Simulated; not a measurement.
# A two-dimensional sheet of InP of the honeycomb type: a line through a two-coordinate scan, part 2 of 2

One line of a two-coordinate grid on a two-dimensional sheet of InP of the honeycomb type (2 atoms in the cell): lattice constant a of the sheet (both vectors scaled alike) is varied, at buckling: height of In1 above P2 = 0.143 Å.

DFT LDA, scalar-relativistic, plane waves, PAW. Earlier steps stand in the parts before.

### 8 The run at (4.212 Å, 0.143 Å)

input.yaml

```yaml
crystal:
  lattice:
    - [4.212, 0.0, 0.0]
    - [-2.106, 3.6476990007, 0.0]
    - [0.0, 0.0, 28.0]
  atoms:
    - { symbol: In, position: [0.3333333333, 0.6666666667, 0.5025535714] }
    - { symbol: P, position: [0.6666666667, 0.3333333333, 0.4974464286] }
  periodic: [true, true, false]
basis:
  ecutwfc: 420
kpoints:
  mp_grid: { grid: [9, 9, 1] }
hamiltonian:
  xc: lda
  pseudopotentials: { kind: paw, paw: { folder: soft_1 } }
scf:
  occupations: { method: gaussian, width: 0.02 }
output:
  forces: true
  stress: true
  eigenvalues: true
```

Started as:

```sh
$ dft run input.yaml --threads 1 --pin off --max-ram 3072MiB --backend cpu --events-out ev --progress --plain --runs-dir out
```

The program printed (excerpt; [...] marks lines left out):

```text
Warning: <dir> the record states the generating functional pbe (its physics header spells it `PBE`), which answers neither for hamiltonian.xc's functional nor for the lda family's — results may be inconsistent (PPs are generated against a specific XC)
[...]
Warning: RAYON_NUM_THREADS=1 ignored (pool sized by the plan → 1); use --threads N
[...]
Pseudopotentials: kind: paw
Pseudopotential: In, paw, valence charge 13, recommended cutoff 420 eV (normal), <dir>
Pseudopotential: P, paw, valence charge 5, recommended cutoff 420 eV (normal), <dir>
Functional definition: SPW92
[...]
Crystal: 2 atoms, lattice volume = 430.195 Å³
Basis set: ecut = 420 eV, 8355 PW (Γ)
Bands: 13, of which v1, the nominal top of the filled ones, is band 9 counted from 1 (8 counted from 0)
Symmetry: 6 space group operations
Space group: P3m1 (ITA 156), of the structure as read, at distance tolerance 7.5e-5 Å
k-points: 12 of 81 (time reversal used)
[...]
SCF iter   1: F=—  HF=-6183.112400 eV  |F-HF|=—  |Δ(HF+E_count)|=         —  Δρ=1.50e-2  dr2=2.17e0  ethr=3.10e-3  ⟨swp⟩=13.0  Hψ=1760  notcnv=0
[...]
SCF iter  10: F=-6182.431507 eV  HF=-6182.431507 eV  |F-HF|=3.23e-9  |Δ(HF+E_count)|=   2.47e-8  Δρ=8.72e-7  dr2=4.29e-9  ethr=5.56e-10  ⟨swp⟩=5.9  Hψ=565  notcnv=0
[...]
SCF converged after 10 iterations
Free energy (F): -6182.431507 eV
[...]
E sigma→0 (E₀):  -6182.431507 eV
Fermi energy:    -5.142605 eV
[...]
--- Forces (eV/Å), atoms counted from 1 ---
  atom   1  In     0.00000000    -0.00000000     0.07425169
  atom   2  P      0.00000000     0.00000000    -0.07429533
[...]
--- 2D stress c σ (N/m, compression-positive) ---
       -0.921626       0.000000       0.000000
        0.000000      -0.921626       0.000000
        0.000000       0.000000       0.000000
  P = ½ c Tr σ = -0.9216 N/m
--- Band table (eV; the first three rows and the last of 12) ---
  k-point 0: bands = ["-19.7736", "-19.6649", "-19.6649", "-19.4929", "-19.4929", "-15.7410", "-7.1948", "-5.9324", "-5.9324", "-4.9405", "-1.1717", "-0.7958", "-0.7958"]
[...]
  ° read free of the cell's end (the report's vacuum.weakly_bound_levels)
```

Run time: 8.9 s. Hardware: 1 thread of Arm Neoverse V1, shared host; peak memory 0.42 GiB.

From the log: gap on the mesh 0.40 eV (a mesh can miss band crossings, so it may be none).

### 9 Variant: ecutwfc 36.7 Ry

Edit input.yaml of step 8 so:

```diff
@@ -10,3 +10,3 @@
 basis:
-  ecutwfc: 420
+  ecutwfc: "36.7 Ry"
 kpoints:
@@ -20,3 +20,3 @@
   forces: true
+  eigenvalues: true
   stress: true
-  eigenvalues: true
```

Started as:

```sh
$ dft run input.yaml --threads 1 --pin off --max-ram 3072MiB --backend cpu --events-out ev --progress --plain --runs-dir out
```

The program printed (excerpt; [...] marks lines left out):

```text
Warning: <dir> the record states the generating functional pbe (its physics header spells it `PBE`), which answers neither for hamiltonian.xc's functional nor for the lda family's — results may be inconsistent (PPs are generated against a specific XC)
[...]
Warning: RAYON_NUM_THREADS=1 ignored (pool sized by the plan → 1); use --threads N
[...]
[... 4 set-up lines as earlier in the session ...]
[...]
Crystal: 2 atoms, lattice volume = 430.195 Å³
Basis set: ecut = 499.3289376138798 eV, 10921 PW (Γ)
Bands: 13, of which v1, the nominal top of the filled ones, is band 9 counted from 1 (8 counted from 0)
[... 2 set-up lines as earlier in the session ...]
k-points: 12 of 81 (time reversal used)
[...]
SCF iter   1: F=—  HF=-6183.113009 eV  |F-HF|=—  |Δ(HF+E_count)|=         —  Δρ=1.50e-2  dr2=2.17e0  ethr=3.10e-3  ⟨swp⟩=13.7  Hψ=1789  notcnv=0
[...]
SCF iter   9: F=-6182.432160 eV  HF=-6182.432160 eV  |F-HF|=5.80e-8  |Δ(HF+E_count)|=   2.29e-7  Δρ=2.87e-6  dr2=7.07e-8  ethr=5.56e-10  ⟨swp⟩=12.0  Hψ=1131  notcnv=0
[...]
SCF converged after 9 iterations
Free energy (F): -6182.432160 eV
[...]
E sigma→0 (E₀):  -6182.432160 eV
Fermi energy:    -5.142664 eV
[...]
--- Forces (eV/Å), atoms counted from 1 ---
  atom   1  In     0.00000000    -0.00000000     0.07411205
  atom   2  P      0.00000000     0.00000000    -0.07423520
[...]
--- 2D stress c σ (N/m, compression-positive) ---
       -0.921473       0.000000       0.000000
        0.000000      -0.921473       0.000000
        0.000000       0.000000       0.000000
  P = ½ c Tr σ = -0.9215 N/m
--- Band table (eV; the first three rows and the last of 12) ---
  k-point 0: bands = ["-19.7739", "-19.6652", "-19.6652", "-19.4932", "-19.4932", "-15.7411", "-7.1949", "-5.9325", "-5.9325", "-4.9405", "-1.1718", "-0.7960", "-0.7960"]
[...]
  ° read free of the cell's end (the report's vacuum.weakly_bound_levels)
```

It took 11 s on 1 thread of Arm Neoverse V1, shared host; peak memory 0.48 GiB.

| run | ending | energy change | gap (eV) | force (eV/Å) | cycles | time |
| --- | --- | --- | --- | --- | --- | --- |
| step 8 | converged | 0 | 0.40 | 0.07 | 10 | 8.9 s |
| variant | converged | -0.3 meV/atom | 0.40 | 0.07 | 9 | 11 s |

Changing the cutoff hardly moves the energy: -0.3 meV/atom.

### 10 The run at (4.278 Å, 0.143 Å)

Edit input.yaml of step 8 so:

```diff
@@ -2,4 +2,4 @@
   lattice:
-    - [4.212, 0.0, 0.0]
-    - [-2.106, 3.6476990007, 0.0]
+    - [4.278, 0.0, 0.0]
+    - [-2.139, 3.7048566774, 0.0]
     - [0.0, 0.0, 28.0]
```

Started as:

```sh
$ dft run input.yaml --threads 1 --pin off --max-ram 3072MiB --backend cpu --events-out ev --progress --plain --runs-dir out
```

The program printed (excerpt; [...] marks lines left out):

```text
[...]
SCF converged after 8 iterations
Free energy (F): -6182.385022 eV
[...]
E sigma→0 (E₀):  -6182.385019 eV
Entropy (-TS):   -0.000005 eV (-0.003 meV/atom)
Fermi energy:    -5.301960 eV
[...]
--- Forces (eV/Å), atoms counted from 1 ---
  atom   1  In     0.00000000    -0.00000000     0.05650130
  atom   2  P      0.00000000     0.00000000    -0.05650988
[...]
--- 2D stress c σ (N/m, compression-positive) ---
       -2.101541       0.000000       0.000000
        0.000000      -2.101541       0.000000
        0.000000       0.000000       0.000000
  P = ½ c Tr σ = -2.1015 N/m
--- Band table (eV; the first three rows and the last of 12) ---
  k-point 0: bands = ["-19.7687", "-19.6627", "-19.6627", "-19.5260", "-19.5260", "-15.6229", "-7.0959", "-6.0080", "-6.0080", "-5.2619", "-1.1773", "-0.9163", "-0.9163"]
[...]
  ° read free of the cell's end (the report's vacuum.weakly_bound_levels)
```

Run time: 7.8 s. Hardware: 1 thread of Arm Neoverse V1, shared host; peak memory 0.42 GiB.

Read from this run: gap on the mesh 0.08 eV (a mesh can miss band crossings, so it may be none).

### 11 Point (4.345 Å, 0.143 Å)

Edit input.yaml of step 10 so:

```diff
@@ -2,4 +2,4 @@
   lattice:
-    - [4.278, 0.0, 0.0]
-    - [-2.139, 3.7048566774, 0.0]
+    - [4.345, 0.0, 0.0]
+    - [-2.1725, 3.7628803794, 0.0]
     - [0.0, 0.0, 28.0]
```

Started as:

```sh
$ dft run input.yaml --threads 1 --pin off --max-ram 3072MiB --backend cpu --events-out ev --progress --plain --runs-dir out
```

The program printed (excerpt; [...] marks lines left out):

```text
[...]
SCF converged after 8 iterations
Free energy (F): -6182.309428 eV
[...]
E sigma→0 (E₀):  -6182.309289 eV
Entropy (-TS):   -0.000279 eV (-0.139 meV/atom)
Fermi energy:    -5.343958 eV
[...]
--- Forces (eV/Å), atoms counted from 1 ---
  atom   1  In     0.00000000    -0.00000000     0.02438083
  atom   2  P      0.00000000     0.00000000    -0.02437263
[...]
--- 2D stress c σ (N/m, compression-positive) ---
       -2.822251       0.000000       0.000000
        0.000000      -2.822251       0.000000
        0.000000       0.000000       0.000000
  P = ½ c Tr σ = -2.8223 N/m
--- Band table (eV; the first three rows and the last of 12) ---
  k-point 0: bands = ["-19.7291", "-19.6250", "-19.6250", "-19.5181", "-19.5181", "-15.4912", "-6.9989", "-6.0569", "-6.0569", "-5.5476", "-1.1840", "-1.0112", "-1.0112"]
[...]
  ° read free of the cell's end (the report's vacuum.weakly_bound_levels)
```

Run time: 8.7 s. Hardware: 1 thread of Arm Neoverse V1, shared host; peak memory 0.43 GiB.

This gives work function 5.22 eV (top face), 5.47 eV (bottom face).

### 12 Results

What follows sums up all 2 parts.

```
lattice constant a of the sheet (both vectors scaled alike) (Å)  step  energy (meV/atom)  slope (meV/atom per Å)  band gap on the k-mesh (eV)
                                                          3.879     3                277                   −2173                         2.20
                                                          3.946     4                154                   −1531                         1.83
                                                          4.012     5                 71                    −988                         1.46
                                                          4.079     6                 21                    −519                         1.10
                                                          4.145     7                  0                    −126                         0.75
                                                          4.212     8                3.1                     210                         0.40
                                                          4.278    10                 26                     486                         0.08
                                                          4.345    11                 64                     663                         0.00
```

Energies count from the lowest point of the line. Slopes come from the forces (and the stress, where the cell changes), not from differences of energies.

```
                                              run        outcome
step 9, run with ecutwfc 36.7 Ry (against step 8)  -0.3 meV/atom
```

Of the points computed the energy is lowest at 4.145 Å. Energies and slopes round the minimum, fitted together, put the minimum at 4.1688 Å, with a curvature of about 5100 meV/atom per Å². The highest point computed, at 3.879 Å, lies 277 meV/atom above the lowest. The gap on the mesh reads zero on part of the line; semilocal functionals close small gaps early. This is one cut through a surface in two coordinates; the map's lowest point lies off it. The gap on the mesh closes on part of the grid.

Spin-orbit coupling is left out, though the cell holds In; it can move the gap.
